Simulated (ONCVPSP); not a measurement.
# O: generating and testing an ONCV potential

Do these settings give a usable potential? It is generated, then checked for transferability, scattering, ghosts and hardness.

The numbers are computed with ONCVPSP 4.0.1.1 (patched build) (LDA (Perdew-Wang 92), scalar-relativistic, spin-unpolarised reference atom).

## (1) The atom and the settings

The settings as typed:

```json
{
 "element": "oxygen (O, Z = 8)",
 "type": "optimised norm-conserving Vanderbilt (ONCV)",
 "frozen core": "[He]",
 "valence charge": "6",
 "reference configuration": "2s2 2p4",
 "partial waves": "2s: rc 0.90 bohr, ncon 3, nbas 7, qcut 6.2 1/bohr, 2 projectors, debl 1 Ha; 2p: rc 1.25 bohr, ncon 4, nbas 9, qcut 14 1/bohr, 2 projectors, debl 1.8 Ha; d scattering state at 0.19 Ha: rc 1.05 bohr, ncon 4, nbas 7, qcut 7.8 1/bohr, 2 projectors, debl 2.3 Ha",
 "local potential": "polynomial inside 0.65 bohr (lpopt 5, dvloc0 6 Ha)",
 "core correction": "Teter function, fcfact 5.5, rcfact 1.65"
}
```

The outer shells as boxes (Hund's rule for the drawing; the calculation is spin-unpolarised):

```
[He] core
2s [↑↓]
2p [↑↓][↑ ][↑ ]
```

The nodes and maxima of the atom's own shells, from an earlier all-electron run, set the scale for the radii.

All-electron outer shells of the reference configuration (LDA (PZ), scalar-relativistic, ld1.x):

```
shell  level (eV)  outermost node (bohr)  outermost maximum (bohr)
   1s     -510.89                      –                      0.13
   2s      -23.75                   0.28                      0.88
   2p       -9.20                      –                      0.82
```

## (2) Generation

Contents of O.dat:

```
# ATOM AND REFERENCE CONFIGURATION
# atsym  z   nc   nv     iexc    psfile
  O 8.00    1    2  -001012      upf
#
#   n    l    f
    1    0    2.00
    2    0    2.00
    2    1    4.00
#
# PSEUDOPOTENTIAL AND OPTIMIZATION
# lmax
    2
#
#   l,   rc,      ep,       ncon, nbas, qcut
    0    0.90    0.00    3    7    6.20
    1    1.25    0.00    4    9   14.00
    2    1.05    0.19    4    7    7.80
#
# LOCAL POTENTIAL
# lloc, lpopt,  rc(5),   dvloc0
    4    5    0.65    6.00
#
# VANDERBILT-KLEINMAN-BYLANDER PROJECTORs
# l, nproj, debl
    0    2    1.00
    1    2    1.80
    2    2    2.30
#
# MODEL CORE CHARGE
# icmod, fcfact, rcfact
    3    5.50    1.65
#
# LOG DERIVATIVE ANALYSIS
# epsh1, epsh2, depsh
   -2.00    5.00    0.02
#
# OUTPUT GRID
# rlmax, drl
    6.00    0.01
#
# TEST CONFIGURATIONS
# ncnf
    4
# nvcnf
#   n    l    f
    2
    2    0    2.00
    2    1    3.00
#
    2
    2    0    2.00
    2    1    2.00
#
    2
    2    0    2.00
    2    1    1.00
#
    2
    2    0    1.00
    2    1    5.00
#
```

Launch:

```bash
$ oncvpsp.x < O.dat > O.out
```

Output in O.out (without the consistency checks and plot data):

```text
ONCVPSP  (Optimized Norm-Conservinng Vanderbilt PSeudopotential)
scalar-relativistic version 4.0.1.1, modified

#   n    l    f        energy (Ha)
    1    0    2.00    -1.8774045E+01
    2    0    2.00    -8.7292515E-01
    2    1    4.00    -3.3800406E-01

Reference configufation results
  iterations    24
  all-electron total energy (Ha)   -7.45263262D+01

Begin loop to  construct optimized pseudo wave functions
and semi-local pseudopoentials for all angular momenta

   Wellstate for l =  0  n =  3
     eigenvalue =   0.1271
     asymptotic potential =   0.6271
     half-point radius =  6.8430

Calculating optimized projector #   1

 for l=   0

    Fraction of norm inside rc  0.361864
    Optimizing pswf for qcut=   6.19 a_B^-1,  ecut=  19.14 Ha
    Residual kinetic energy error=  7.58D-03 Ha

    Energy error per electron        Cutoff
         Ha          eV             Ha
         0.01000     0.27211       17.49
         0.00100     0.02721      130.67
         0.00010     0.00272      225.91

Calculating optimized projector #   2

 for l=   0

    Fraction of norm inside rc  0.034264
    Optimizing pswf for qcut=   6.19 a_B^-1,  ecut=  19.14 Ha
    Residual kinetic energy error=  9.87D-04 Ha

    Energy error per electron        Cutoff
         Ha          eV             Ha
         0.01000     0.27211        3.65
         0.00100     0.02721       19.10
         0.00010     0.00272       86.18
         0.00001     0.00027      249.58

   Wellstate for l =  1  n =  4
     eigenvalue =   1.4620
     asymptotic potential =   1.9620
     half-point radius =  4.1437

Calculating optimized projector #   1

 for l=   1

    Fraction of norm inside rc  0.585702
    Optimizing pswf for qcut=  13.99 a_B^-1,  ecut=  97.90 Ha
    Residual kinetic energy error=  1.67D-09 Ha

    Energy error per electron        Cutoff
         Ha          eV             Ha
         0.01000     0.27211       36.59
         0.00100     0.02721       50.06
         0.00010     0.00272       61.57
         0.00001     0.00027       71.33

Calculating optimized projector #   2

 for l=   1

    Fraction of norm inside rc  0.076511
    Optimizing pswf for qcut=  13.99 a_B^-1,  ecut=  97.90 Ha
    Residual kinetic energy error=  1.11D-09 Ha

    Energy error per electron        Cutoff
         Ha          eV             Ha
         0.01000     0.27211       31.89
         0.00100     0.02721       46.95
         0.00010     0.00272       59.90
         0.00001     0.00027       70.72

   Wellstate for l =  2  n =  3
     eigenvalue =   0.1900
     asymptotic potential =   0.6900
     half-point radius = 11.7743

   Wellstate for l =  2  n =  4
     eigenvalue =   2.4900
     asymptotic potential =   2.9900
     half-point radius =  2.9726

Calculating optimized projector #   1

 for l=   2

    Fraction of norm inside rc  0.000272
    Optimizing pswf for qcut=   7.80 a_B^-1,  ecut=  30.45 Ha
    Residual kinetic energy error=  6.79D-07 Ha

    Energy error per electron        Cutoff
         Ha          eV             Ha
         0.01000     0.27211        0.53
         0.00100     0.02721        1.79
         0.00010     0.00272        6.73
         0.00001     0.00027       16.67

Calculating optimized projector #   2

 for l=   2

    Fraction of norm inside rc  0.069255
    Optimizing pswf for qcut=   7.80 a_B^-1,  ecut=  30.45 Ha
    Residual kinetic energy error=  4.50D-04 Ha

    Energy error per electron        Cutoff
         Ha          eV             Ha
         0.01000     0.27211       14.71
         0.00100     0.02721       26.36
         0.00010     0.00272       37.92
         0.00001     0.00027       80.43

Construct Vanderbilt / Kleinmman-Bylander projectors

B matrix Hermiticity error, ll=   0
   1   2    3.3116E-05

  Orthonormal projector coefficients  5.4438E+01  5.1395E+00

B matrix Hermiticity error, ll=   1
   1   2   -7.6339E-05

  Orthonormal projector coefficients -6.9153E+00 -9.5755E-01

B matrix Hermiticity error, ll=   2
   1   2    1.7366E-06

  Orthonormal projector coefficients -1.5588E+01 -1.0579E+00

Model core correction analysis
  based on d2Exc/dn_idn_j

d2excae - all-electron derivatives

   -5.123526D-02   -4.494458D-02
   -4.494593D-02   -4.347674D-02

d2excps - pseudofunction derivatives with no core correction

   -5.218474D-02   -4.813504D-02
   -4.813588D-02   -4.665141D-02

rms 2nd derivative error    2.798879E-03

rmatch, rhocmatch    0.3737   12.4591

Teter function model core charge with specified parameters

d2excps - pseudofunction derivatives with core correction

   -4.884331D-02   -4.446840D-02
   -4.446952D-02   -4.236079D-02

rms 2nd derivative error    1.362027E-03

Pseudoatom total energy  -15.863465

Diagnostic tests using Vanderbilt-Kleinman-Bylander pseudopotentials
  1 or more projectors used as specified by nproj input data

   l    rcore       rmatch      e in        delta e   norm test  slope test

   0   0.9004558   0.9277956  -0.8729252   0.0001819   1.0000877   1.0018812
   0   0.9004558   0.9277956   0.1270748   0.0005698   1.0001340   1.0001340

   1   1.2512710   1.2892623  -0.3380041  -0.0000052   1.0000383   1.0000505
   1   1.2512710   1.2892623   1.4619959  -0.0000012   1.0001427   1.0001427

   2   1.0519859   1.0839265   0.1900000   0.0000206   1.0000617   1.0000617
   2   1.0519859   1.0839265   2.4900000   0.0000609   1.0001112   1.0001112

 Testing for bound ghosts
   n   l    E NL Schr. Eq   E Basis Diag.   E Cutoff

   1   0       -0.872743       -0.830596    230.25

   2   1       -0.338009       -0.325641    251.85

 Testing for highly-localized positive-energy ghosts
       l    <radius>/rc     E Basis Diag.   E Cutoff

       0        0.775659      229.098739    230.25  WARNING - GHOST(+)

Test configuration 0

   n   l     f        eae           eps        diff
   1   0  2.0000  -18.77404474
   2   0  2.0000   -0.87292515   -0.87274324    1.82D-04
   2   1  4.0000   -0.33800406   -0.33800931   -5.25D-06

    Total energies and differences
      AE_ref= -7.45263262D+01  AE_tst= -7.45263262D+01  dif=  0.00D+00
      PS_ref= -1.58634653D+01  PS_tst= -1.58634653D+01  dif=  1.07D-14
      PSP excitation error= -1.07D-14

Test configuration 1

   n   l     f        eae           eps        diff
   1   0  2.0000  -19.46682094
   2   0  2.0000   -1.44792827   -1.44815914   -2.31D-04
   2   1  3.0000   -0.90366975   -0.90308422    5.86D-04

    Total energies and differences
      AE_ref= -7.45263262D+01  AE_tst= -7.39168521D+01  dif=  6.09D-01
      PS_ref= -1.58634653D+01  PS_tst= -1.52541696D+01  dif=  6.09D-01
      PSP excitation error=  1.78D-04

Test configuration 2

   n   l     f        eae           eps        diff
   1   0  2.0000  -20.35414580
   2   0  2.0000   -2.13229951   -2.13283625   -5.37D-04
   2   1  2.0000   -1.59331328   -1.59066235    2.65D-03

    Total energies and differences
      AE_ref= -7.45263262D+01  AE_tst= -7.26779270D+01  dif=  1.85D+00
      PS_ref= -1.58634653D+01  PS_tst= -1.40166527D+01  dif=  1.85D+00
      PSP excitation error=  1.59D-03

Test configuration 3

   n   l     f        eae           eps        diff
   1   0  2.0000  -21.42043782
   2   0  2.0000   -2.90719435   -2.90764543   -4.51D-04
   2   1  1.0000   -2.39037665   -2.38318775    7.19D-03

    Total energies and differences
      AE_ref= -7.45263262D+01  AE_tst= -7.06945413D+01  dif=  3.83D+00
      PS_ref= -1.58634653D+01  PS_tst= -1.20378867D+01  dif=  3.83D+00
      PSP excitation error=  6.21D-03

Test configuration 4

   n   l     f        eae           eps        diff
   1   0  2.0000  -18.79640493
   2   0  1.0000   -0.88977606   -0.88874386    1.03D-03
   2   1  5.0000   -0.35267033   -0.35306821   -3.98D-04

    Total energies and differences
      AE_ref= -7.45263262D+01  AE_tst= -7.39903138D+01  dif=  5.36D-01
      PS_ref= -1.58634653D+01  PS_tst= -1.53282545D+01  dif=  5.35D-01
      PSP excitation error=  8.02D-04
```

Wall time 4.4 s (1 thread of Neoverse-N1, shared host).

Partial waves on a coarse radial grid (AE all-electron, PS pseudo):

```
r (bohr)    2s AE   2s PS
   0.062  -0.3718  0.0813
   0.125  -0.4095  0.1625
   0.188  -0.2824  0.2429
   0.250  -0.0909  0.3233
   0.312   0.1158  0.4064
   0.375   0.3145  0.4922
   0.438   0.4885  0.5756
   0.500   0.6307  0.6522
   0.562   0.7437  0.7230
   0.625   0.8303  0.7908
   0.688   0.8916  0.8547
   0.750   0.9304  0.9086
   0.812   0.9515  0.9448
   0.875   0.9578  0.9575
   0.938   0.9520  0.9519
   1.000   0.9367  0.9367
   1.062   0.9143  0.9143
   1.125   0.8860  0.8860
   1.188   0.8536  0.8536
   1.250   0.8190  0.8190
   1.312   0.7826  0.7826
   1.375   0.7447  0.7447
   1.438   0.7064  0.7064
   1.500   0.6689  0.6690
   1.562   0.6320  0.6321
   1.625   0.5954  0.5954
```

Densities times 4π (e/bohr³); a dash where the program caps the true core:

```
r (bohr)  pseudo valence  true core  model core
   0.062           3.993          –       66.36
   0.188           7.527          –       50.94
   0.312            11.3      30.94       29.86
   0.438           12.59      4.902        12.7
   0.562           11.34     0.8288       3.776
   0.688           9.203     0.1396      0.6517
   0.812           7.141    0.02463     0.04428
   0.938           5.231   0.004302   0.0001163
   1.062           3.774  0.0007864    0.001242
   1.188           2.684  0.0001416   6.816e-05
   1.312           1.909  2.644e-05   5.438e-05
   1.438           1.349  4.913e-06   2.857e-05
   1.562          0.9595  9.386e-07   7.378e-07
```

## (3) The configuration tests of the same run

Excitation and ionisation energies from 2s2 2p4, with the error of the potential.

| valence configuration | charge | ΔE all-electron (eV) | error AE − PS (meV) |
| --- | --- | --- | --- |
| 2s2 2p3 | +1 | 16.585 | +4.8 |
| 2s2 2p2 | +2 | 50.298 | +43 |
| 2s2 2p1 | +3 | 104.268 | +169 |
| 2s1 2p5 | 0 | 14.586 | +22 |

## (4) Does it scatter like the atom?

Taken from the files of the generation run. The phase is arctan(r·R′/R) of the radial function R, unwrapped, with energies in Ha. A pole is an energy at which the radial function vanishes at the test radius. The pseudo phase is shifted by a multiple of π to meet the all-electron one at the reference energy. Levels narrower than the energy grid can be missing from the poles. The last column is the largest difference on the grid between −0.5 and +0.5 Ha.

| channel | radius (bohr) | reference (Ha) | poles AE | poles PS | window around the reference with phases within 0.05 rad (Ha) | largest difference near zero (rad) |
| --- | --- | --- | --- | --- | --- | --- |
| s | 0.91 | -0.87 | none | none | the whole range | 0.000 |
| p | 1.27 | -0.34 | 1.09 | 1.09 | the whole range | 0.000 |
| d | 1.06 | 0.19 | none | none | the whole range | 0.000 |

Phases (rad) along the scan:

```
E (Ha)    s AE    s PS    d AE    d PS
 -1.98  -0.361  -0.361   1.080   1.080
 -1.62  -0.536  -0.536   1.049   1.049
 -1.26  -0.692  -0.692   1.014   1.014
 -0.90  -0.825  -0.825   0.973   0.973
 -0.54  -0.937  -0.937   0.924   0.924
 -0.18  -1.030  -1.030   0.866   0.866
  0.18  -1.108  -1.108   0.795   0.795
  0.54  -1.174  -1.174   0.709   0.709
  0.90  -1.230  -1.230   0.602   0.602
  1.26  -1.278  -1.277   0.470   0.470
  1.62  -1.319  -1.319   0.310   0.310
  1.98  -1.355  -1.355   0.120   0.120
  2.34  -1.388  -1.388  -0.090  -0.090
  2.70  -1.417  -1.417  -0.306  -0.306
  3.06  -1.443  -1.443  -0.508  -0.508
  3.42  -1.466  -1.467  -0.685  -0.685
  3.78  -1.488  -1.489  -0.832  -0.832
  4.14  -1.509  -1.509  -0.952  -0.952
  4.50  -1.528  -1.528  -1.050  -1.050
  4.86  -1.546  -1.546  -1.129  -1.129
```

## (5) Plane-wave cutoff and ghosts

From the same output: the cutoffs (Ha) at which the residual kinetic energy of the hardest occupied pseudo-wave falls to 1 and 0.1 mHa per electron are 131 Ha and 226 Ha.

The program's own ghost test: no bound ghost flagged; GHOST(+) flagged for s at 6234.1 eV.

Cutoff (Ha) at which the first wave of each channel reaches a given error (Ha per electron):

```
  error      s     p    d
1.0e-02   17.5  36.6  0.5
3.2e-03   39.9  43.5  1.0
1.0e-03  130.7  50.1  1.8
3.2e-04  164.3  56.0  3.6
1.0e-04  225.9  61.6  6.7
```

## (6) Results

| quantity | value |
| --- | --- |
| cutoffs for 1 and 0.1 mHa per electron, occupied waves | 131 Ha and 226 Ha |
| bound ghosts | none found |
| GHOST(+) flags | none at low energy (1 near or above the test basis's cutoff) |
| largest test error (AE − PS) | +169 meV, for 2s2 2p1 |
| largest phase difference near zero energy, channels read | 0.000 rad |
| rms error of d²Exc/dn², without and with the model core | 2.80 and 1.36 mHa |

In words: The worst unpolarised test, 2s2 2p1, is off by 169 meV on 104.3 eV; by total energies transferability rates as fair for so large an energy. That test lies far up in energy; among those under 40 eV, nearer to bonding, the largest error is 22 meV. By its cutoff, 131 Ha for the looser tolerance, it is very hard. At the looser tolerance the 2s wave is the slowest; 2p needs 50 Ha. No bound ghost shows below the valence levels. Near zero energy the phases of the channels with partial waves agree within 0.001 rad.
